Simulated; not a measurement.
# BeB: a trial structure relaxed

Where does this trial cell of BeB go when cell and atoms are let free?

Program: an electronic-structure code. Level of theory: DFT PBE, scalar-relativistic, plane waves, PAW. These are calculated values, not measurements.

## (1) Starting point

Symmetry: R3m, No. 160, trigonal system. Conventional cell: a = 2.803 Å, b = 2.803 Å, c = 6.824 Å, α = 90.00°, β = 90.00°, γ = 120.00°. Be (site symmetry 3m) is surrounded by 4 B at 1.27 to 1.91 Å. B (site symmetry 3m) has 4 Be at 1.27 to 1.91 Å in its first shell of neighbours.

As a file:

```
Be B
1.0
     1.40127    0.80902    2.27476
    -1.40127    0.80902    2.27476
     0.00000   -1.61804    2.27476
Be B
1 1
Direct
  0.03211 0.03211 0.03211
  0.21789 0.21789 0.21789
```

Recipe of the guess: ZnS type (F-43m) distorted into a subgroup (R3m, No. 160). The dimensions are guesses.

## (2) The guess as it stands, on a coarse mesh

Contents of input.yaml:

```yaml
crystal:
  lattice:
    - [1.4012667, 0.80902171, 2.27475864]
    - [-1.4012667, 0.80902171, 2.27475864]
    - [0.0, -1.61804341, 2.27475864]
  atoms:
    - { symbol: Be, position: [0.0321108, 0.0321108, 0.0321108] }
    - { symbol: B, position: [0.2178892, 0.2178892, 0.2178892] }
basis:
  ecutwfc: 420
kpoints:
  mp_grid: { grid: [6, 6, 6] }
hamiltonian:
  xc: pbe
scf:
  occupations: { method: gaussian, width: 0.1 }
  lower_state_search: "off"
output:
  forces: true
  stress: true
  eigenvalues: true
```

Started as:

```
dft run input.yaml --threads 1 --pin off --max-ram 2560MiB --backend cpu --events-out ev --progress --plain --runs-dir out
```

Output, shortened:

```text
[...]
SCF converged after 6 iterations
Free energy (F): -241.463230 eV
[...]
E sigma→0 (E₀):  -241.462116 eV
Entropy (-TS):   -0.002227 eV (-1.113 meV/atom)
Fermi energy:    7.198461 eV
[...]
--- Forces (eV/Å), atoms counted from 1 ---
  atom   1  Be     0.00000000    -0.00000001   -19.79193470
  atom   2  B      0.00000000     0.00000001    19.79194616
[...]
--- Stress (GPa, compression-positive) ---
       10.407023       0.000000       0.000000
        0.000000      10.407023       0.000000
        0.000000       0.000000     280.807755
  P = ⅓ Tr σ = 100.5406 GPa (1005.406 kbar)
--- Band table (eV; the first three rows and the last of 32) ---
  k-point 0: bands = ["-4.6325", "9.1743", "12.7770", "12.7770", "17.4255", "17.4255", "21.2515"]
[...]
```

Run time: 1.4 s. Hardware: 1 thread of Intel Xeon at 2.50GHz (Skylake/Cascade Lake), shared host; peak memory 0.27 GiB.

Read-out: pressure 100.5 GPa, largest force 19.79 eV/Å, gap on this mesh none (metal). A guess like this is first relaxed loosely on the coarse mesh.

## (3) A loose first relaxation

input.yaml, as its differences from that of step 2:

```diff
@@ -21 +21,6 @@
   eigenvalues: true
+relax:
+  adjacent_minimum: "off"
+  f_tol: 0.04
+  max_steps: 70
+  cell: { stress_tol: 0.4 }
```

Started as:

```
dft run input.yaml --threads 1 --pin off --max-ram 2560MiB --backend cpu --events-out ev --progress --plain --runs-dir out
```

Output:

```text
Warning: RAYON_NUM_THREADS=1 ignored (pool sized by the plan → 1); use --threads N
Engine: dft, x86_64-unknown-linux-gnu
Pseudopotentials: kind: paw
Pseudopotential: Be, paw, valence charge 2, recommended cutoff 420 eV (normal), Be.paw
Pseudopotential: B, paw, valence charge 3, recommended cutoff 420 eV (normal), B.paw
Functional definition: PBE
  parameter kappa = 0.804
  parameter beta = 0.06672455060314922
  exchange = pbe_x(kappa = kappa, mu = beta*pi^2/3)
  correlation = pbe_c(beta = beta)
Crystal: 2 atoms, lattice volume = 15.473 Å³
Basis set: ecut = 420 eV, 307 PW (Γ), exchange–correlation on 40×40×40 points (8 copies of the dense FFT grid, shifted against one another)
Bands: 7, of which v1, the nominal top of the filled ones, is band 3 counted from 1 (2 counted from 0)
Symmetry: 6 space group operations
Space group: R3m (ITA 160), of the structure as read, at distance tolerance 2.5e-5 Å
k-points: 32 of 216 (time reversal used)
Non-local potential: Be, projectors of the file, l = 0: 2, l = 1: 2, l = 2: 1
Non-local potential: B, projectors of the file, l = 0: 2, l = 1: 2, l = 2: 1
PAW form: soft (Blöchl's): semilocal exchange-correlation on the pseudo side does not see the compensation charge
PAW one-centre angular grid: Be, 110 points (default); XC on 64 Gauss nodes
PAW one-centre angular grid: B, 110 points (default); XC on 64 Gauss nodes
Initial density: superposition of atomic densities (neutral atoms: chi_scale 0, normalization atom), corrected by the library's trained network
Initial wavefunctions: pseudopotential atomic-orbital guess
Functional: x = pbe(κ = 0.804, μ = 0.2195149727645171), c = pbe(β = 0.06672455060314922)
SCF iter   1: F=—  HF=-241.466681 eV  |F-HF|=—  |Δ(HF+E_count)|=         —  Δρ=1.04e-2  dr2=1.29e-2  ethr=1.77e-3  ⟨swp⟩=5.2  Hψ=1935  notcnv=0
preconditioner: auto → none  [metal: Δε(μ)=0.168 eV  Ē_g=13.630 eV  σ=0.100 eV  W_gap=0.49  n_scr=0 (ndim 8)  ℏωp=21.1 eV  f_vac=0.000  D(μ)=0.43/eV (n_scr^D=0)]
SCF iter   2: F=—  HF=-241.462998 eV  |F-HF|=—  |Δ(HF+E_count)|=   3.68e-3  Δρ=4.48e-3  dr2=2.15e-3  ethr=2.58e-4  ⟨swp⟩=1.0  Hψ=480  notcnv=0
SCF iter   3: F=—  HF=-241.463239 eV  |F-HF|=—  |Δ(HF+E_count)|=   2.42e-4  Δρ=5.38e-4  dr2=2.03e-5  ethr=4.30e-5  ⟨swp⟩=1.8  Hψ=257  notcnv=0
SCF iter   4: F=—  HF=-241.463230 eV  |F-HF|=—  |Δ(HF+E_count)|=   9.23e-6  Δρ=1.33e-4  dr2=2.43e-6  ethr=4.06e-7  ⟨swp⟩=2.3  Hψ=284  notcnv=0
iter 5 did not close the SCF: its close was put off for the readings that it lacked (scf_convergence_deferred on its scf_iter line)
SCF iter   5: F=-241.463230 eV  HF=-241.463230 eV  |F-HF|=1.43e-8  |Δ(HF+E_count)|=   6.67e-7  Δρ=2.31e-5  dr2=4.19e-8  ethr=4.86e-8  ⟨swp⟩=1.6  Hψ=244  notcnv=0
SCF iter   6: F=-241.463230 eV  HF=-241.463230 eV  |F-HF|=8.56e-10  |Δ(HF+E_count)|=   2.00e-8  Δρ=3.74e-6  dr2=1.62e-9  ethr=8.39e-10  ⟨swp⟩=3.6  Hψ=896  notcnv=0
SCF 1 converged in 6 iterations: F = -241.463230 eV  dr2 = 1.62e-9
relax step   1: F+E_penalty+E_count = -241.46322959 eV  Δ(F+E_penalty+E_count) = +0.000e0 eV  max|allowed force component| = 1.979e1 eV/Å  Δτ_max = 0.0000 Å  P = +100.541 GPa  Ω = 15.473 Å³  (6 SCF iters, dr2 threshold 1.00e-7 eV, accepted)
Crystal: 2 atoms, lattice volume = 16.598 Å³
Basis set: ecut = 420 eV, 331 PW (Γ), exchange–correlation on 40×40×40 points (8 copies of the dense FFT grid, shifted against one another)
Initial density: handed on by an earlier stage of this run
Initial wavefunctions: those handed on with the density
SCF iter   1: F=—  HF=-244.326381 eV  |F-HF|=—  |Δ(HF+E_count)|=         —  Δρ=4.08e-2  dr2=2.62e-1  ethr=3.10e-3  ⟨swp⟩=4.9  Hψ=1759  notcnv=0
preconditioner: auto → none  [metal: Δε(μ)=0.110 eV  Ē_g=13.255 eV  σ=0.100 eV  W_gap=0.45  n_scr=0 (ndim 8)  ℏωp=20.4 eV  f_vac=0.000  D(μ)=0.90/eV (n_scr^D=14)]
SCF iter   2: F=—  HF=-244.236746 eV  |F-HF|=—  |Δ(HF+E_count)|=   8.96e-2  Δρ=8.48e-3  dr2=7.99e-3  ethr=3.10e-3  ⟨swp⟩=2.0  Hψ=603  notcnv=0  defer=19
SCF iter   3: F=—  HF=-244.235164 eV  |F-HF|=—  |Δ(HF+E_count)|=   1.58e-3  Δρ=2.07e-3  dr2=1.78e-4  ethr=1.60e-4  ⟨swp⟩=1.7  Hψ=248  notcnv=0  defer=19
SCF iter   4: F=—  HF=-244.235240 eV  |F-HF|=—  |Δ(HF+E_count)|=   7.62e-5  Δρ=6.54e-5  dr2=5.84e-7  ethr=3.56e-6  ⟨swp⟩=1.6  Hψ=230  notcnv=0  defer=19
SCF iter   5: F=-244.235240 eV  HF=-244.235240 eV  |F-HF|=5.72e-10  |Δ(HF+E_count)|=   1.19e-7  Δρ=1.21e-5  dr2=1.34e-8  ethr=4.00e-9  ⟨swp⟩=6.8  Hψ=1157  notcnv=0
SCF 2 converged in 5 iterations: F = -244.235240 eV  dr2 = 1.34e-8
relax step   2: F+E_penalty+E_count = -244.23523991 eV  Δ(F+E_penalty+E_count) = -2.772e0 eV  max|allowed force component| = 7.276e0 eV/Å  Δτ_max = 0.0683 Å  P = +53.308 GPa  Ω = 16.598 Å³  energy of the carried Pulay correction = -1.147e-3 eV  (5 SCF iters, dr2 threshold 2.00e-7 eV, accepted)
Crystal: 2 atoms, lattice volume = 17.562 Å³
Basis set: ecut = 420 eV, 333 PW (Γ), exchange–correlation on 40×40×40 points (8 copies of the dense FFT grid, shifted against one another)
iter 1 solved again at ethr=1.82e-3 eV; its pass at ethr=3.10e-3 eV (dr2=9.11e-2 eV) is discarded
SCF iter   1: F=—  HF=-245.127615 eV  |F-HF|=—  |Δ(HF+E_count)|=         —  Δρ=2.26e-2  dr2=8.87e-2  ethr=1.82e-3  ⟨swp⟩=1.0  Hψ=2232  notcnv=0
preconditioner: auto → none  [insulator: Δε(μ)=0.360 eV  Ē_g=12.930 eV  σ=0.100 eV  W_gap=0.69  n_scr=0 (ndim 8)  ℏωp=19.8 eV  f_vac=0.000  D(μ)=1.04/eV (n_scr^D=14)  ε∞_Penn≈3.3]
SCF iter   2: F=—  HF=-245.096527 eV  |F-HF|=—  |Δ(HF+E_count)|=   3.11e-2  Δρ=5.03e-3  dr2=3.38e-3  ethr=1.77e-3  ⟨swp⟩=2.2  Hψ=372  notcnv=0
SCF iter   3: F=—  HF=-245.095539 eV  |F-HF|=—  |Δ(HF+E_count)|=   9.87e-4  Δρ=9.89e-4  dr2=6.77e-5  ethr=6.76e-5  ⟨swp⟩=1.3  Hψ=237  notcnv=0
SCF iter   4: F=—  HF=-245.095526 eV  |F-HF|=—  |Δ(HF+E_count)|=   1.31e-5  Δρ=7.56e-5  dr2=4.53e-7  ethr=1.35e-6  ⟨swp⟩=1.5  Hψ=259  notcnv=0
SCF iter   5: F=-245.095526 eV  HF=-245.095526 eV  |F-HF|=4.95e-9  |Δ(HF+E_count)|=   2.18e-8  Δρ=1.07e-5  dr2=1.58e-8  ethr=4.00e-9  ⟨swp⟩=5.0  Hψ=1107  notcnv=0
SCF 3 converged in 5 iterations: F = -245.095526 eV  dr2 = 1.58e-8
relax step   3: F+E_penalty+E_count = -245.09552616 eV  Δ(F+E_penalty+E_count) = -8.603e-1 eV  max|allowed force component| = 2.902e0 eV/Å  Δτ_max = 0.0317 Å  P = +32.054 GPa  Ω = 17.562 Å³  energy of the carried Pulay correction = -2.067e-3 eV  (5 SCF iters, dr2 threshold 2.00e-7 eV, accepted)
[... from here on, the SCF cycles and remarks between the steps are left out ...]
relax step   4: F+E_penalty+E_count = -245.47662170 eV  Δ(F+E_penalty+E_count) = -3.811e-1 eV  max|allowed force component| = 8.870e-1 eV/Å  Δτ_max = 0.0176 Å  P = +18.167 GPa  Ω = 18.608 Å³  energy of the carried Pulay correction = -3.008e-3 eV  (5 SCF iters, dr2 threshold 2.00e-7 eV, accepted)
relax step   5: F+E_penalty+E_count = -245.65292095 eV  Δ(F+E_penalty+E_count) = -1.763e-1 eV  max|allowed force component| = 6.294e-2 eV/Å  Δτ_max = 0.0022 Å  P = +9.361 GPa  Ω = 19.492 Å³  energy of the carried Pulay correction = -3.759e-3 eV  (5 SCF iters, dr2 threshold 2.00e-7 eV, accepted)
relax step   6: F+E_penalty+E_count = -245.81068645 eV  Δ(F+E_penalty+E_count) = -1.578e-1 eV  max|allowed force component| = 5.254e-1 eV/Å  Δτ_max = 0.0162 Å  P = +4.734 GPa  Ω = 19.585 Å³  energy of the carried Pulay correction = -3.835e-3 eV  (5 SCF iters, dr2 threshold 2.00e-7 eV, accepted)
relax step   7: F+E_penalty+E_count = -246.02820952 eV  Δ(F+E_penalty+E_count) = -2.175e-1 eV  max|allowed force component| = 1.058e0 eV/Å  Δτ_max = 0.0196 Å  P = +1.400 GPa  Ω = 19.357 Å³  energy of the carried Pulay correction = -3.647e-3 eV  (5 SCF iters, dr2 threshold 2.00e-7 eV, accepted)
relax step   8: F+E_penalty+E_count = -246.36892786 eV  Δ(F+E_penalty+E_count) = -3.407e-1 eV  max|allowed force component| = 8.414e-1 eV/Å  Δτ_max = 0.0301 Å  P = -2.642 GPa  Ω = 18.883 Å³  energy of the carried Pulay correction = -3.245e-3 eV  (5 SCF iters, dr2 threshold 2.00e-7 eV, accepted)
relax step   9: F+E_penalty+E_count = -246.68614723 eV  Δ(F+E_penalty+E_count) = -3.172e-1 eV  max|allowed force component| = 1.795e-1 eV/Å  Δτ_max = 0.0286 Å  P = -5.412 GPa  Ω = 18.048 Å³  energy of the carried Pulay correction = -2.511e-3 eV  (5 SCF iters, dr2 threshold 2.00e-7 eV, accepted)
relax step  10: F+E_penalty+E_count = -246.92131026 eV  Δ(F+E_penalty+E_count) = -2.352e-1 eV  max|allowed force component| = 5.125e-1 eV/Å  Δτ_max = 0.0229 Å  P = -4.202 GPa  Ω = 16.629 Å³  energy of the carried Pulay correction = -1.177e-3 eV  (5 SCF iters, dr2 threshold 2.00e-7 eV, accepted)
relax step  11: F+E_penalty+E_count = -247.00658173 eV  Δ(F+E_penalty+E_count) = -8.527e-2 eV  max|allowed force component| = 5.123e-1 eV/Å  Δτ_max = 0.0111 Å  P = -4.859 GPa  Ω = 15.827 Å³  energy of the carried Pulay correction = -3.696e-4 eV  (5 SCF iters, dr2 threshold 2.00e-7 eV, accepted)
relax step  12: F+E_penalty+E_count = -247.02057779 eV  Δ(F+E_penalty+E_count) = -1.400e-2 eV  max|allowed force component| = 3.039e-1 eV/Å  Δτ_max = 0.0158 Å  P = +1.402 GPa  Ω = 14.709 Å³  energy of the carried Pulay correction = +8.272e-4 eV  (4 SCF iters, dr2 threshold 2.00e-7 eV, accepted)
relax step  13: F+E_penalty+E_count = -247.02964348 eV  Δ(F+E_penalty+E_count) = -9.066e-3 eV  max|allowed force component| = 5.726e-2 eV/Å  Δτ_max = 0.0060 Å  P = -0.681 GPa  Ω = 15.135 Å³  energy of the carried Pulay correction = +3.601e-4 eV  (4 SCF iters, dr2 threshold 2.00e-7 eV, accepted)
relax step  14: F+E_penalty+E_count = -247.02995878 eV  Δ(F+E_penalty+E_count) = -3.153e-4 eV  max|allowed force component| = 3.070e-3 eV/Å  Δτ_max = 0.0010 Å  P = +0.114 GPa  Ω = 15.066 Å³  energy of the carried Pulay correction = +4.358e-4 eV  (4 SCF iters, dr2 threshold 2.00e-7 eV, accepted)
relax step  15: F+E_penalty+E_count = -247.09919297 eV  Δ(F+E_penalty+E_count) = -6.923e-2 eV  max|allowed force component| = 4.433e-2 eV/Å  Δτ_max = 0.0000 Å  P = +2.405 GPa  Ω = 15.066 Å³  stress off target by 6.46e0 GPa  SCF on the basis re-selected at this cell (its energy is not comparable with the rows above)  (6 SCF iters)
relax step  16: F+E_penalty+E_count = -247.10225553 eV  Δ(F+E_penalty+E_count) = -3.063e-3 eV  max|allowed force component| = 1.202e-2 eV/Å  Δτ_max = 0.0012 Å  P = +0.307 GPa  Ω = 15.185 Å³  energy of the carried Pulay correction = -1.139e-4 eV  (4 SCF iters, dr2 threshold 2.00e-7 eV, accepted)
relax step  17: F+E_penalty+E_count = -247.10233492 eV  Δ(F+E_penalty+E_count) = -7.939e-5 eV  max|allowed force component| = 2.900e-3 eV/Å  Δτ_max = 0.0005 Å  P = -0.058 GPa  Ω = 15.198 Å³  energy of the carried Pulay correction = -1.241e-4 eV  (4 SCF iters, dr2 threshold 2.00e-7 eV, accepted)
Basis set: ecut = 420 eV, 299 PW (Γ), exchange–correlation on 50×50×50 points (8 copies of the dense FFT grid, shifted against one another)
iter 1 solved again at ethr=6.05e-8 eV; its pass at ethr=3.10e-3 eV (dr2=3.02e-6 eV) is discarded
SCF iter   1: F=—  HF=-247.102461 eV  |F-HF|=—  |Δ(HF+E_count)|=         —  Δρ=2.92e-5  dr2=1.97e-8  ethr=6.05e-8  ⟨swp⟩=2.9  Hψ=2348  notcnv=0
preconditioner: auto → none  [insulator: Δε(μ)=0.339 eV  Ē_g=13.815 eV  σ=0.100 eV  W_gap=0.53  n_scr=2 (ndim 8)  ℏωp=21.3 eV  f_vac=0.000  D(μ)=0.79/eV (n_scr^D=2)  ε∞_Penn≈3.4]
SCF iter   2: F=—  HF=-247.102467 eV  |F-HF|=—  |Δ(HF+E_count)|=   5.84e-6  Δρ=1.53e-5  dr2=4.58e-9  ethr=3.94e-10  ⟨swp⟩=2.0  Hψ=300  notcnv=0
SCF iter   3: F=-247.102467 eV  HF=-247.102467 eV  |F-HF|=2.30e-9  |Δ(HF+E_count)|=   2.12e-8  Δρ=5.00e-6  dr2=5.98e-10  ethr=2.56e-11  ⟨swp⟩=4.1  Hψ=609  notcnv=0
SCF 18 converged in 3 iterations: F = -247.102467 eV  dr2 = 5.98e-10
relax step  18: F+E_penalty+E_count = -247.10246685 eV  Δ(F+E_penalty+E_count) = -1.319e-4 eV  max|allowed force component| = 3.003e-3 eV/Å  Δτ_max = 0.0000 Å  P = -0.044 GPa  Ω = 15.198 Å³  stress off target by 9.88e-2 GPa  SCF on the basis re-selected at this cell (its energy is not comparable with the rows above)  (3 SCF iters)
basis re-selected at this cell: Δ(F+E_penalty+E_count) = -1.319e-4 eV, ΔP = +0.014 GPa vs the last step (what re-selecting the basis moved, of the pressure what is left beyond the Pulay correction that the steps carried, after the strain that the cell walked since its last selection, with what the two solves' SCF thresholds leave and, on support functions, any second-order correction that the steps lacked; it is no measure of the basis error at this ecutwfc). The dense FFT grid was sized anew with the basis: this SCF ran on 25×25×25 points, the steps before it on 24×24×24, so part of this shift can come from that change (see relax.cell in the input reference). This SCF's stress stands 9.88e-2 GPa from its target on what of the cell is left free (relax.cell.stress_tol is 4.00e-1 GPa) and its largest allowed force component is 3.00e-3 eV/Å (relax.f_tol is 4.00e-2 eV/Å): within both
SCF converged after 3 iterations
Free energy (F): -247.102467 eV
Harris-Foulkes:  -247.102467 eV  (|F-HF|=2.30e-9)
Internal energy: -247.098512 eV  (E = F + TS)
E sigma→0 (E₀):  -247.100489 eV
Entropy (-TS):   -0.003955 eV (-1.978 meV/atom)
Fermi energy:    8.879381 eV
--- Per-component energies (eV) ---
  E_band       = 16.414974
  E_kinetic    = 66.278544
  E_local      = -13.055943  (includes V_loc(G=0)·N_el)
  E_nonlocal   = 17.234189
  E_hartree    = 3.955879
  E_xc         = -51.118347
  E_vxc        = -57.927771  (∫ρ·V_xc dr)
  E_paw        = -138.086918  (= ΣΔE_a)
  E_vpaw       = -4.025782  (= ΣTr[D̂ρ^β])
  E_aug_tail   = -0.000003  (compensation charges beyond the density's cutoff)
  E_ewald      = -132.305913
  E_smearing   = -0.003955  (= −TS)
  E_closure    = -0.000000  (closes the sum)
  Σ components = -247.102467   (vs F -247.102467, Δ=0.00e0)
--- Forces (eV/Å), atoms counted from 1 ---
  atom   1  Be     0.00000000     0.00000000     0.00300508
  atom   2  B     -0.00000000    -0.00000000    -0.00300179
  max |Σ_I F_I| component: 3.29e-6 eV/Å
--- Stress (GPa, compression-positive) ---
       -0.016599      -0.000000      -0.000000
       -0.000000      -0.016599      -0.000000
       -0.000000      -0.000000      -0.098758
  P = ⅓ Tr σ = -0.0440 GPa (-0.440 kbar)
--- Band table (eV; the first three rows and the last of 32) ---
  k-point 0: bands = ["-4.8513", "3.8334", "9.2846", "19.8565", "19.8565", "25.8222", "25.8222"]
  k-point 1: bands = ["-3.9865", "4.5329", "9.9068", "16.4305", "18.4405", "23.4088", "24.4008"]
  k-point 2: bands = ["-1.4063", "6.2522", "8.8925", "13.2409", "16.5128", "18.4656", "22.0484"]
  k-point 31: bands = ["-3.5995", "-0.3678", "18.0915", "19.3821", "19.3821", "21.5795", "27.0014"]
--- Relaxed structure (16 steps of the walk, 16 accepted, 2 SCFs on fresh bases) ---
  F+E_penalty+E_count = -247.10246685 eV   max|allowed force component| = 3.003e-3 eV/Å   (the final SCF, on the basis selected at the relaxed cell)
  cell:  # Å, volume = 15.1976 Å³
    - [1.1410793406566635, 0.658802466963531, 3.3693977279219616]
    - [-1.1410793406566635, 0.658802466963531, 3.3693977279219616]
    - [1.1581376663815209e-33, -1.317604926521006, 3.369397729370033]
  atoms:
    - { symbol: Be, position: [0.031479199074646476, 0.031479199074646476, 0.031479199074646476] }
    - { symbol: B, position: [0.2185208009253535, 0.2185208009253535, 0.21852080092535356] }
```

Run time: 26 s. Hardware: 1 thread of Intel Xeon at 2.50GHz (Skylake/Cascade Lake), shared host; peak memory 0.3 GiB.

The steps of the relaxation:

```csv
step,E - E(step 1) (eV/cell),largest force component (eV/Å),pressure (GPa),volume (Å³)
1,0.0000,19.7919,100.54,15.47
2,-2.7720,7.2755,53.31,16.60
3,-3.6323,2.9015,32.05,17.56
4,-4.0134,0.8870,18.17,18.61
5,-4.1897,0.0629,9.36,19.49
6,-4.3475,0.5254,4.73,19.58
7,-4.5650,1.0578,1.40,19.36
8,-4.9057,0.8414,-2.64,18.88
9,-5.2229,0.1795,-5.41,18.05
10,-5.4581,0.5125,-4.20,16.63
11,-5.5434,0.5123,-4.86,15.83
12,-5.5573,0.3039,1.40,14.71
13,-5.5664,0.0573,-0.68,15.14
14,-5.5667,0.0031,0.11,15.07
15,-5.6360,0.0443,2.40,15.07
16,-5.6390,0.0120,0.31,15.18
17,-5.6391,0.0029,-0.06,15.20
18,-5.6392,0.0030,-0.04,15.20
```

Step 1 is the start. Steps 15, 18 each repeat the geometry before them on a plane-wave basis chosen anew, so the energy can jump there without any move.

Lengths and angles in the start's conventional setting:

|  | before | after | change |
| --- | --- | --- | --- |
| a (Å) | 2.803 | 2.282 | -18.6 % |
| b (Å) | 2.803 | 2.282 | -18.6 % |
| c (Å) | 6.824 | 10.108 | +48.1 % |
| volume (Å³/atom) | 7.74 | 7.60 | -1.8 % |
| shortest distance (Å) | 1.268 | 1.891 | +49.1 % |
| space group (0.01 Å) | R3m | R3m | same |

The run keeps the 6 symmetry operations of the start, so it could not have lowered the symmetry.

(Part 1 of 3 ends here.)
